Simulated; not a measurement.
# Rb2Zn: a trial structure relaxed

Aim: relax Rb2Zn from this start, ThSi2 type (I4_1/amd, No. 141), and see where it ends.

Computed with an electronic-structure code (DFT PBE, scalar-relativistic, plane waves, PAW, unless a step's input says otherwise).

### Step 1. The starting structure

It takes space group I4_1/amd (No. 141, tetragonal). Conventional cell: a = 4.820 Å, b = 4.820 Å, c = 16.757 Å, α = 90.00°, β = 90.00°, γ = 90.00°. Rb (site symmetry 2mm) is surrounded by 3 Rb at 2.78 to 2.80 Å. Zn (site symmetry -4m2) has 12 Rb at 3.68 to 3.69 Å as nearest neighbours.

As a file:

```
CELL_PARAMETERS angstrom
-2.40977 2.40977 8.37870
2.40977 -2.40977 8.37870
2.40977 2.40977 -8.37870
ATOMIC_POSITIONS crystal
Rb 0.41650 0.41650 0.00000
Rb 0.16650 0.66650 0.50000
Rb 0.33350 0.83350 0.50000
Rb 0.58350 0.58350 0.00000
Zn 0.00000 0.00000 0.00000
Zn 0.75000 0.25000 0.50000
```

### Step 2. A first look at the start

Contents of input.yaml:

```yaml
crystal:
  lattice:
    - [-2.4097671811, 2.4097671811, 8.3787009161]
    - [2.4097671811, -2.4097671811, 8.3787009161]
    - [2.4097671811, 2.4097671811, -8.3787009161]
  atoms:
    - { symbol: Rb, position: [0.4165, 0.4165, 0.0] }
    - { symbol: Rb, position: [0.1665, 0.6665, 0.5] }
    - { symbol: Rb, position: [0.3335, 0.8335, 0.5] }
    - { symbol: Rb, position: [0.5835, 0.5835, 0.0] }
    - { symbol: Zn, position: [0.0, 0.0, 0.0] }
    - { symbol: Zn, position: [0.75, 0.25, 0.5] }
basis:
  ecutwfc: 420
kpoints:
  mp_grid: { grid: [6, 6, 6] }
hamiltonian:
  xc: pbe
scf:
  occupations: { method: gaussian, width: 0.1 }
  lower_state_search: "off"
output:
  forces: true
  stress: true
  eigenvalues: true
```

Started as:

```
$ dft run input.yaml --threads 1 --pin off --max-ram 2560MiB --backend cpu --events-out ev --progress --plain --runs-dir out
```

Log, cut to the lines that bear on the results:

```text
[...]
SCF converged after 9 iterations
Free energy (F): -19701.570010 eV
[...]
E sigma→0 (E₀):  -19701.560322 eV
Entropy (-TS):   -0.019376 eV (-3.229 meV/atom)
Fermi energy:    7.030785 eV
[...]
--- Forces (eV/Å), atoms counted from 1 ---
  atom   1  Rb     0.00000000    -0.00000000     0.02038985
  atom   2  Rb     0.00000000     0.00000000     0.02038985
  atom   3  Rb    -0.00000000    -0.00000000    -0.02038985
  atom   4  Rb    -0.00000000    -0.00000000    -0.02038985
  atom   5  Zn    -0.00000000    -0.00000000     0.00000000
  atom   6  Zn     0.00000000    -0.00000000     0.00000000
[...]
--- Stress (GPa, compression-positive) ---
        6.754113       0.000000       0.000000
        0.000000       6.754113      -0.000000
        0.000000       0.000000      13.617007
  P = ⅓ Tr σ = 9.0417 GPa (90.417 kbar)
--- Band table (eV; the first three rows and the last of 30) ---
[...]
```

It took 7.3 s on 1 thread of Intel Xeon 6975P-C (Granite Rapids), shared host; peak memory 0.54 GiB.

The probe gives pressure 9.0 GPa, largest force 0.02 eV/Å, gap on this mesh none (metal). With stress or forces this large, a rough relaxation on a coarse mesh goes ahead of the careful one.

### Step 3. Rough relaxation on the coarse mesh

input.yaml: that of step 2 with these lines changed.

```diff
@@ -25 +25,6 @@
   eigenvalues: true
+relax:
+  adjacent_minimum: "off"
+  f_tol: 0.04
+  max_steps: 70
+  cell: { stress_tol: 0.4 }
```

Started as:

```
$ dft run input.yaml --threads 1 --pin off --max-ram 2560MiB --backend cpu --events-out ev --progress --plain --runs-dir out
```

Log:

```text
Warning: RAYON_NUM_THREADS=1 ignored (pool sized by the plan → 1); use --threads N
basis.fft_grid_basis auto: the FFT boxes are laid along the combinations [[1, 0, 1], [0, 1, 1], [0, 0, 1]] of the cell's own vectors, 4.820, 4.820 and 9.045 Å long. The dense box has 36×36×64 points. Along the cell's own vectors, as sized, it would have 64×64×64, 3.16 times as many. Of the 16 symmetry operations that the crystal satisfies within crystal.symmetry.tolerance (time reversal apart; of a slab, those that keep its plane) the dense box along the cell's own vectors carries 16, and the one as laid loses 12 of those. basis.fft_grid_basis: typed keeps the cell's own vectors: state it where this run's energies or levels are differenced outside the engine with another run's, or held beside a run that keeps those vectors.
Engine: dft, x86_64-unknown-linux-gnu
Pseudopotentials: kind: paw
Pseudopotential: Rb, paw, valence charge 9, recommended cutoff 420 eV (normal), Rb.paw
Pseudopotential: Zn, paw, valence charge 12, recommended cutoff 420 eV (normal), Zn.paw
Functional definition: PBE
  parameter kappa = 0.804
  parameter beta = 0.06672455060314922
  exchange = pbe_x(kappa = kappa, mu = beta*pi^2/3)
  correlation = pbe_c(beta = beta)
Crystal: 6 atoms, lattice volume = 194.620 Å³
Basis set: ecut = 420 eV, 3729 PW (Γ), FFT grids on a1+a3, a2+a3, a3, exchange–correlation on 72×72×128 points (8 copies of the dense FFT grid, shifted against one another)
Bands: 36, of which v1, the nominal top of the filled ones, is band 30 counted from 1 (29 counted from 0)
Symmetry: 16 space group operations
Space group: I41/amd (ITA 141), of the structure as read, at distance tolerance 5.8e-5 Å
k-points: 30 of 216
Non-local potential: Rb, projectors of the file, l = 0: 3, l = 1: 2, l = 2: 2
Non-local potential: Zn, projectors of the file, l = 0: 2, l = 1: 2, l = 2: 3, l = 3: 1
PAW form: soft (Blöchl's): semilocal exchange-correlation on the pseudo side does not see the compensation charge
PAW one-centre angular grid: Rb, 110 points (default); XC on 64 Gauss nodes
PAW one-centre angular grid: Zn, 590 points (default); XC on 64 Gauss nodes
Initial density: superposition of atomic densities (neutral atoms: chi_scale 0, normalization atom), corrected by the library's trained network
Initial wavefunctions: pseudopotential atomic-orbital guess
Functional: x = pbe(κ = 0.804, μ = 0.2195149727645171), c = pbe(β = 0.06672455060314922)
SCF iter   1: F=—  HF=-19701.599635 eV  |F-HF|=—  |Δ(HF+E_count)|=         —  Δρ=5.04e-3  dr2=1.03e-1  ethr=1.77e-3  ⟨swp⟩=11.5  Hψ=6437  notcnv=0
preconditioner: auto → Kerker (q_TF=auto, 2.242 Å⁻¹)  [metal: Δε(μ)=0.025 eV  Ē_g=10.754 eV  σ=0.100 eV  W_gap=0.14  n_scr=32 (ndim 8)  ℏωp=19.2 eV  f_vac=0.000  D(μ)=4.01/eV (n_scr^D=24)]
SCF iter   2: F=—  HF=-19701.583675 eV  |F-HF|=—  |Δ(HF+E_count)|=   1.60e-2  Δρ=3.33e-3  dr2=4.58e-2  ethr=1.72e-4  ⟨swp⟩=2.1  Hψ=1740  notcnv=0  defer=1
SCF iter   3: F=—  HF=-19701.579395 eV  |F-HF|=—  |Δ(HF+E_count)|=   4.28e-3  Δρ=2.99e-3  dr2=2.06e-2  ethr=7.63e-5  ⟨swp⟩=2.0  Hψ=1464  notcnv=0  defer=1
SCF iter   4: F=—  HF=-19701.570226 eV  |F-HF|=—  |Δ(HF+E_count)|=   9.17e-3  Δρ=6.88e-4  dr2=1.38e-3  ethr=3.43e-5  ⟨swp⟩=2.0  Hψ=1499  notcnv=0  defer=1
SCF iter   5: F=—  HF=-19701.570027 eV  |F-HF|=—  |Δ(HF+E_count)|=   1.98e-4  Δρ=1.76e-4  dr2=1.32e-4  ethr=2.30e-6  ⟨swp⟩=2.9  Hψ=2108  notcnv=0  defer=31
SCF iter   6: F=—  HF=-19701.570002 eV  |F-HF|=—  |Δ(HF+E_count)|=   2.52e-5  Δρ=7.92e-5  dr2=1.44e-5  ethr=2.21e-7  ⟨swp⟩=2.2  Hψ=1714  notcnv=0  defer=31
SCF iter   7: F=—  HF=-19701.570010 eV  |F-HF|=—  |Δ(HF+E_count)|=   8.01e-6  Δρ=1.69e-5  dr2=6.37e-7  ethr=2.40e-8  ⟨swp⟩=2.1  Hψ=1805  notcnv=0  defer=31
SCF iter   8: F=—  HF=-19701.570010 eV  |F-HF|=—  |Δ(HF+E_count)|=   3.07e-7  Δρ=9.07e-6  dr2=1.44e-7  ethr=1.67e-10  ⟨swp⟩=10.2  Hψ=5523  notcnv=0
SCF iter   9: F=-19701.570010 eV  HF=-19701.570010 eV  |F-HF|=3.21e-9  |Δ(HF+E_count)|=   3.71e-8  Δρ=1.62e-6  dr2=5.77e-9  ethr=1.67e-10  ⟨swp⟩=4.1  Hψ=3435  notcnv=0
SCF 1 converged in 9 iterations: F = -19701.570010 eV  dr2 = 5.77e-9
relax step   1: F+E_penalty+E_count = -19701.57001041 eV  Δ(F+E_penalty+E_count) = +0.000e0 eV  max|allowed force component| = 2.039e-2 eV/Å  Δτ_max = 0.0000 Å  P = +9.042 GPa  Ω = 194.620 Å³  (9 SCF iters, dr2 threshold 1.00e-7 eV, accepted)
[... from here on, the SCF cycles and remarks between the steps are left out ...]
relax step   2: F+E_penalty+E_count = -19702.55910663 eV  Δ(F+E_penalty+E_count) = -9.891e-1 eV  max|allowed force component| = 2.072e-1 eV/Å  Δτ_max = 0.0060 Å  P = +6.026 GPa  Ω = 213.111 Å³  energy of the carried Pulay correction = -1.299e-3 eV  (7 SCF iters, dr2 threshold 6.00e-7 eV, accepted)
relax step   3: F+E_penalty+E_count = -19703.27537613 eV  Δ(F+E_penalty+E_count) = -7.163e-1 eV  max|allowed force component| = 4.780e-2 eV/Å  Δτ_max = 0.0346 Å  P = +4.047 GPa  Ω = 231.735 Å³  energy of the carried Pulay correction = -2.495e-3 eV  (7 SCF iters, dr2 threshold 6.00e-7 eV, accepted)
relax step   4: F+E_penalty+E_count = -19703.76008774 eV  Δ(F+E_penalty+E_count) = -4.847e-1 eV  max|allowed force component| = 1.482e-1 eV/Å  Δτ_max = 0.0126 Å  P = +2.818 GPa  Ω = 247.550 Å³  energy of the carried Pulay correction = -3.437e-3 eV  (7 SCF iters, dr2 threshold 6.00e-7 eV, accepted)
relax step   5: F+E_penalty+E_count = -19704.13094603 eV  Δ(F+E_penalty+E_count) = -3.709e-1 eV  max|allowed force component| = 2.589e-2 eV/Å  Δτ_max = 0.0389 Å  P = +1.850 GPa  Ω = 262.945 Å³  energy of the carried Pulay correction = -4.295e-3 eV  (7 SCF iters, dr2 threshold 6.00e-7 eV, accepted)
relax step   6: F+E_penalty+E_count = -19704.37859242 eV  Δ(F+E_penalty+E_count) = -2.476e-1 eV  max|allowed force component| = 1.171e-1 eV/Å  Δτ_max = 0.0118 Å  P = +1.070 GPa  Ω = 275.138 Å³  energy of the carried Pulay correction = -4.940e-3 eV  (7 SCF iters, dr2 threshold 6.00e-7 eV, accepted)
relax step   7: F+E_penalty+E_count = -19704.54298557 eV  Δ(F+E_penalty+E_count) = -1.644e-1 eV  max|allowed force component| = 2.618e-2 eV/Å  Δτ_max = 0.0467 Å  P = +0.334 GPa  Ω = 285.878 Å³  energy of the carried Pulay correction = -5.485e-3 eV  (7 SCF iters, dr2 threshold 6.00e-7 eV, accepted)
relax step   8: F+E_penalty+E_count = -19704.64702531 eV  Δ(F+E_penalty+E_count) = -1.040e-1 eV  max|allowed force component| = 1.962e-2 eV/Å  Δτ_max = 0.0327 Å  P = +0.085 GPa  Ω = 278.844 Å³  energy of the carried Pulay correction = -5.165e-3 eV  (7 SCF iters, dr2 threshold 6.00e-7 eV, accepted)
relax step   9: F+E_penalty+E_count = -19704.65389573 eV  Δ(F+E_penalty+E_count) = -6.870e-3 eV  max|allowed force component| = 3.551e-2 eV/Å  Δτ_max = 0.0003 Å  P = -0.241 GPa  Ω = 280.649 Å³  energy of the carried Pulay correction = -5.262e-3 eV  (5 SCF iters, dr2 threshold 6.00e-7 eV, accepted)
relax step  10: F+E_penalty+E_count = -19705.06862483 eV  Δ(F+E_penalty+E_count) = -4.147e-1 eV  max|allowed force component| = 3.959e-2 eV/Å  Δτ_max = 0.0000 Å  P = +1.348 GPa  Ω = 280.649 Å³  stress off target by 3.58e0 GPa  SCF on the basis re-selected at this cell (its energy is not comparable with the rows above)  (9 SCF iters)
relax step  11: F+E_penalty+E_count = -19705.28016600 eV  Δ(F+E_penalty+E_count) = -2.115e-1 eV  max|allowed force component| = 1.891e-2 eV/Å  Δτ_max = 0.0297 Å  P = +1.166 GPa  Ω = 287.554 Å³  energy of the carried Pulay correction = -3.413e-4 eV  (7 SCF iters, dr2 threshold 6.00e-7 eV, accepted)
relax step  12: F+E_penalty+E_count = -19705.46616077 eV  Δ(F+E_penalty+E_count) = -1.860e-1 eV  max|allowed force component| = 4.652e-2 eV/Å  Δτ_max = 0.0055 Å  P = +0.912 GPa  Ω = 296.984 Å³  energy of the carried Pulay correction = -8.708e-4 eV  (7 SCF iters, dr2 threshold 6.00e-7 eV, accepted)
relax step  13: F+E_penalty+E_count = -19705.62796311 eV  Δ(F+E_penalty+E_count) = -1.618e-1 eV  max|allowed force component| = 4.935e-2 eV/Å  Δτ_max = 0.0351 Å  P = +0.792 GPa  Ω = 304.168 Å³  energy of the carried Pulay correction = -1.331e-3 eV  (7 SCF iters, dr2 threshold 6.00e-7 eV, accepted)
relax step  14: F+E_penalty+E_count = -19705.77893006 eV  Δ(F+E_penalty+E_count) = -1.510e-1 eV  max|allowed force component| = 2.294e-2 eV/Å  Δτ_max = 0.0110 Å  P = +0.867 GPa  Ω = 299.329 Å³  energy of the carried Pulay correction = -1.027e-3 eV  (7 SCF iters, dr2 threshold 6.00e-7 eV, accepted)
relax step  15: F+E_penalty+E_count = -19705.90462831 eV  Δ(F+E_penalty+E_count) = -1.257e-1 eV  max|allowed force component| = 2.148e-2 eV/Å  Δτ_max = 0.0033 Å  P = +0.642 GPa  Ω = 307.177 Å³  energy of the carried Pulay correction = -1.549e-3 eV  (7 SCF iters, dr2 threshold 6.00e-7 eV, accepted)
relax step  16: F+E_penalty+E_count = -19706.00230409 eV  Δ(F+E_penalty+E_count) = -9.768e-2 eV  max|allowed force component| = 4.397e-2 eV/Å  Δτ_max = 0.0268 Å  P = +0.479 GPa  Ω = 313.696 Å³  energy of the carried Pulay correction = -2.031e-3 eV  (7 SCF iters, dr2 threshold 6.00e-7 eV, accepted)
relax step  17: F+E_penalty+E_count = -19706.07487470 eV  Δ(F+E_penalty+E_count) = -7.257e-2 eV  max|allowed force component| = 2.677e-2 eV/Å  Δτ_max = 0.0068 Å  P = +0.276 GPa  Ω = 318.163 Å³  energy of the carried Pulay correction = -2.390e-3 eV  (6 SCF iters, dr2 threshold 6.00e-7 eV, accepted)
relax step  18: F+E_penalty+E_count = -19706.11312678 eV  Δ(F+E_penalty+E_count) = -3.825e-2 eV  max|allowed force component| = 7.933e-3 eV/Å  Δτ_max = 0.0037 Å  P = +0.073 GPa  Ω = 319.497 Å³  energy of the carried Pulay correction = -2.507e-3 eV  (6 SCF iters, dr2 threshold 6.00e-7 eV, accepted)
relax step  19: F+E_penalty+E_count = -19706.11743648 eV  Δ(F+E_penalty+E_count) = -4.310e-3 eV  max|allowed force component| = 7.898e-3 eV/Å  Δτ_max = 0.0030 Å  P = -0.009 GPa  Ω = 318.360 Å³  energy of the carried Pulay correction = -2.417e-3 eV  (7 SCF iters, accepted)
relax step  20: F+E_penalty+E_count = -19706.25748446 eV  Δ(F+E_penalty+E_count) = -1.400e-1 eV  max|allowed force component| = 6.728e-3 eV/Å  Δτ_max = 0.0000 Å  P = +0.508 GPa  Ω = 318.360 Å³  stress off target by 1.36e0 GPa  SCF on the basis re-selected at this cell (its energy is not comparable with the rows above)  (10 SCF iters)
relax step  21: F+E_penalty+E_count = -19706.32389622 eV  Δ(F+E_penalty+E_count) = -6.641e-2 eV  max|allowed force component| = 1.194e-2 eV/Å  Δτ_max = 0.0040 Å  P = +0.299 GPa  Ω = 329.632 Å³  energy of the carried Pulay correction = -4.892e-4 eV  (7 SCF iters, dr2 threshold 6.00e-7 eV, accepted)
relax step  22: F+E_penalty+E_count = -19706.37685166 eV  Δ(F+E_penalty+E_count) = -5.296e-2 eV  max|allowed force component| = 2.140e-4 eV/Å  Δτ_max = 0.0111 Å  P = +0.222 GPa  Ω = 334.493 Å³  energy of the carried Pulay correction = -7.227e-4 eV  (6 SCF iters, dr2 threshold 6.00e-7 eV, accepted)
relax step  23: F+E_penalty+E_count = -19706.39926751 eV  Δ(F+E_penalty+E_count) = -2.242e-2 eV  max|allowed force component| = 1.138e-1 eV/Å  Δτ_max = 0.0343 Å  P = +0.176 GPa  Ω = 332.244 Å³  energy of the carried Pulay correction = -6.100e-4 eV  (7 SCF iters, dr2 threshold 6.00e-7 eV, accepted)
relax step  24: F+E_penalty+E_count = -19706.43819899 eV  Δ(F+E_penalty+E_count) = -3.893e-2 eV  max|allowed force component| = 5.304e-2 eV/Å  Δτ_max = 0.0646 Å  P = +0.201 GPa  Ω = 338.044 Å³  energy of the carried Pulay correction = -9.003e-4 eV  (8 SCF iters, dr2 threshold 6.00e-7 eV, accepted)
relax step  25: F+E_penalty+E_count = -19706.45722651 eV  Δ(F+E_penalty+E_count) = -1.903e-2 eV  max|allowed force component| = 3.787e-3 eV/Å  Δτ_max = 0.0116 Å  P = +0.075 GPa  Ω = 342.943 Å³  energy of the carried Pulay correction = -1.162e-3 eV  (7 SCF iters, dr2 threshold 5.72e-7 eV, accepted)
relax step  26: F+E_penalty+E_count = -19706.46056087 eV  Δ(F+E_penalty+E_count) = -3.334e-3 eV  max|allowed force component| = 3.957e-4 eV/Å  Δτ_max = 0.0033 Å  P = +0.005 GPa  Ω = 346.603 Å³  energy of the carried Pulay correction = -1.368e-3 eV  (8 SCF iters, accepted)
relax step  27: F+E_penalty+E_count = -19706.46826877 eV  Δ(F+E_penalty+E_count) = -7.708e-3 eV  max|allowed force component| = 2.141e-4 eV/Å  Δτ_max = 0.0000 Å  P = +0.042 GPa  Ω = 346.603 Å³  stress off target by 9.81e-2 GPa  SCF on the basis re-selected at this cell (its energy is not comparable with the rows above)  (11 SCF iters)
basis re-selected at this cell: Δ(F+E_penalty+E_count) = -7.708e-3 eV, ΔP = +0.038 GPa vs the last step (what re-selecting the basis moved, of the pressure what is left beyond the Pulay correction that the steps carried, after the strain that the cell walked since its last selection, with what the two solves' SCF thresholds leave and, on support functions, any second-order correction that the steps lacked; it is no measure of the basis error at this ecutwfc). The dense FFT grid was sized anew with the basis: this SCF ran on 30×30×120 points, the steps before it on 32×32×108, so part of this shift can come from that change (see relax.cell in the input reference). This SCF's stress stands 9.81e-2 GPa from its target on what of the cell is left free (relax.cell.stress_tol is 4.00e-1 GPa) and its largest allowed force component is 2.14e-4 eV/Å (relax.f_tol is 4.00e-2 eV/Å): within both
SCF converged after 11 iterations
Free energy (F): -19706.468269 eV
Harris-Foulkes:  -19706.468269 eV  (|F-HF|=5.46e-11)
Internal energy: -19706.448185 eV  (E = F + TS)
E sigma→0 (E₀):  -19706.458227 eV
Entropy (-TS):   -0.020084 eV (-3.347 meV/atom)
Fermi energy:    3.132295 eV
--- Per-component energies (eV) ---
  E_band       = -507.908844
  E_kinetic    = 1023.953891
  E_local      = -7710.155064  (includes V_loc(G=0)·N_el)
  E_nonlocal   = 1917.755588
  E_hartree    = 2918.648151
  E_xc         = -790.180754
  E_vxc        = -642.214012  (∫ρ·V_xc dr)
  E_paw        = -14123.351400  (= ΣΔE_a)
  E_vpaw       = -934.544349  (= ΣTr[D̂ρ^β])
  E_aug_tail   = -0.000726  (compensation charges beyond the density's cutoff)
  E_ewald      = -2943.117871
  E_smearing   = -0.020084  (= −TS)
  E_closure    = 0.000000  (closes the sum)
  Σ components = -19706.468269   (vs F -19706.468269, Δ=0.00e0)
--- Forces (eV/Å), atoms counted from 1 ---
  atom   1  Rb     0.00000000    -0.00000000    -0.00021407
  atom   2  Rb     0.00000000     0.00000000    -0.00021407
  atom   3  Rb     0.00000000    -0.00000000     0.00021407
  atom   4  Rb     0.00000000     0.00000000     0.00021407
  atom   5  Zn     0.00000000    -0.00000000     0.00000000
  atom   6  Zn     0.00000000    -0.00000000     0.00000000
  max |Σ_I F_I| component: 1.88e-18 eV/Å
--- Stress (GPa, compression-positive) ---
        0.014156       0.000000       0.000000
        0.000000       0.014156      -0.000000
        0.000000       0.000000       0.098130
  P = ⅓ Tr σ = 0.0421 GPa (0.421 kbar)
--- Band table (eV; the first three rows and the last of 30) ---
  k-point 0: bands = ["-25.4712", "-25.4689", "-25.4664", "-25.4640", "-9.6684", "-9.6090", "-9.5564", "-9.5083", "-9.5083", "-9.5040", "-9.5040", "-9.4942", "-9.4927", "-9.4927", "-9.4925", "-9.4925", "-4.1576", "-4.1576", "-4.1464", "-4.1464", "-4.1426", "-4.1426", "-4.1426", "-4.1426", "-4.1206", "-4.1206", "-1.2874", "-1.2288", "1.5319", "2.3658", "2.5362", "4.3834", "4.6364", "5.6562", "5.6598", "5.7889"]
[... 3 lines left out ...]
--- Relaxed structure (24 steps of the walk, 24 accepted, 3 SCFs on fresh bases) ---
  F+E_penalty+E_count = -19706.46826877 eV   max|allowed force component| = 2.141e-4 eV/Å   (the final SCF, on the basis selected at the relaxed cell)
  cell:  # Å, volume = 346.6034 Å³
    - [-2.238175050942409, 2.238175050942409, 17.297556207376655]
    - [2.238175050942409, -2.238175050942409, 17.297556207376655]
    - [2.238175050942409, 2.238175050942409, -17.297556207376655]
  atoms:
    - { symbol: Rb, position: [0.4371237705174398, 0.4371237705174398, 7.406962814337914e-35] }
    - { symbol: Rb, position: [0.18712377051743997, 0.68712377051744, 0.5] }
    - { symbol: Rb, position: [0.3128762294825601, 0.8128762294825602, 0.5000000000000001] }
    - { symbol: Rb, position: [0.5628762294825599, 0.5628762294825599, -3.9063135012386045e-34] }
    - { symbol: Zn, position: [2.5017293505618e-19, 2.5017293505618027e-19, 2.8580768390305464e-34] }
    - { symbol: Zn, position: [0.7500000000000001, 0.24999999999999992, 0.5000000000000001] }
```

It took 4.4 min on 1 thread of Intel Xeon 6975P-C (Granite Rapids), shared host; peak memory 0.69 GiB.

Relaxation path:

| step | E - E(step 1) (eV/cell) | largest force component (eV/Å) | pressure (GPa) | volume (Å³) |
| --- | --- | --- | --- | --- |
| 1 | 0.0000 | 0.0204 | 9.04 | 194.62 |
| 2 | -0.9891 | 0.2072 | 6.03 | 213.11 |
| 3 | -1.7054 | 0.0478 | 4.05 | 231.73 |
| 4 | -2.1901 | 0.1482 | 2.82 | 247.55 |
| 5 | -2.5609 | 0.0259 | 1.85 | 262.95 |
| 6 | -2.8086 | 0.1171 | 1.07 | 275.14 |
| 7 | -2.9730 | 0.0262 | 0.33 | 285.88 |
| 8 | -3.0770 | 0.0196 | 0.09 | 278.84 |
| 9 | -3.0839 | 0.0355 | -0.24 | 280.65 |
| 10 | -3.4986 | 0.0396 | 1.35 | 280.65 |
| 11 | -3.7102 | 0.0189 | 1.17 | 287.55 |
| 12 | -3.8962 | 0.0465 | 0.91 | 296.98 |
| 13 | -4.0580 | 0.0494 | 0.79 | 304.17 |
| 14 | -4.2089 | 0.0229 | 0.87 | 299.33 |
| 15 | -4.3346 | 0.0215 | 0.64 | 307.18 |
| 16 | -4.4323 | 0.0440 | 0.48 | 313.70 |
| 17 | -4.5049 | 0.0268 | 0.28 | 318.16 |
| 18 | -4.5431 | 0.0079 | 0.07 | 319.50 |
| 19 | -4.5474 | 0.0079 | -0.01 | 318.36 |
| 20 | -4.6875 | 0.0067 | 0.51 | 318.36 |
| 21 | -4.7539 | 0.0119 | 0.30 | 329.63 |
| 22 | -4.8068 | 0.0002 | 0.22 | 334.49 |
| 23 | -4.8293 | 0.1138 | 0.18 | 332.24 |
| 24 | -4.8682 | 0.0530 | 0.20 | 338.04 |
| 25 | -4.8872 | 0.0038 | 0.07 | 342.94 |
| 26 | -4.8906 | 0.0004 | 0.00 | 346.60 |
| 27 | -4.8983 | 0.0002 | 0.04 | 346.60 |

Step 1 is the start. Steps 10, 20, 27 each repeat the geometry before them on a plane-wave basis chosen anew, so the energy can jump there without any move.

Lengths and angles in the start's conventional setting:

|  | before | after | change |
| --- | --- | --- | --- |
| a (Å) | 4.820 | 4.476 | -7.1 % |
| b (Å) | 4.820 | 4.476 | -7.1 % |
| c (Å) | 16.757 | 34.595 | +106.4 % |
| volume (Å³/atom) | 32.44 | 57.77 | +78.1 % |
| shortest distance (Å) | 2.782 | 3.841 | +38.0 % |
| space group (0.01 Å) | I4_1/amd | I4_1/amd | same |

Forces and stress were held to the start's 16 operations: a distortion of lower symmetry was not tested.

[end of part 1 of 2]
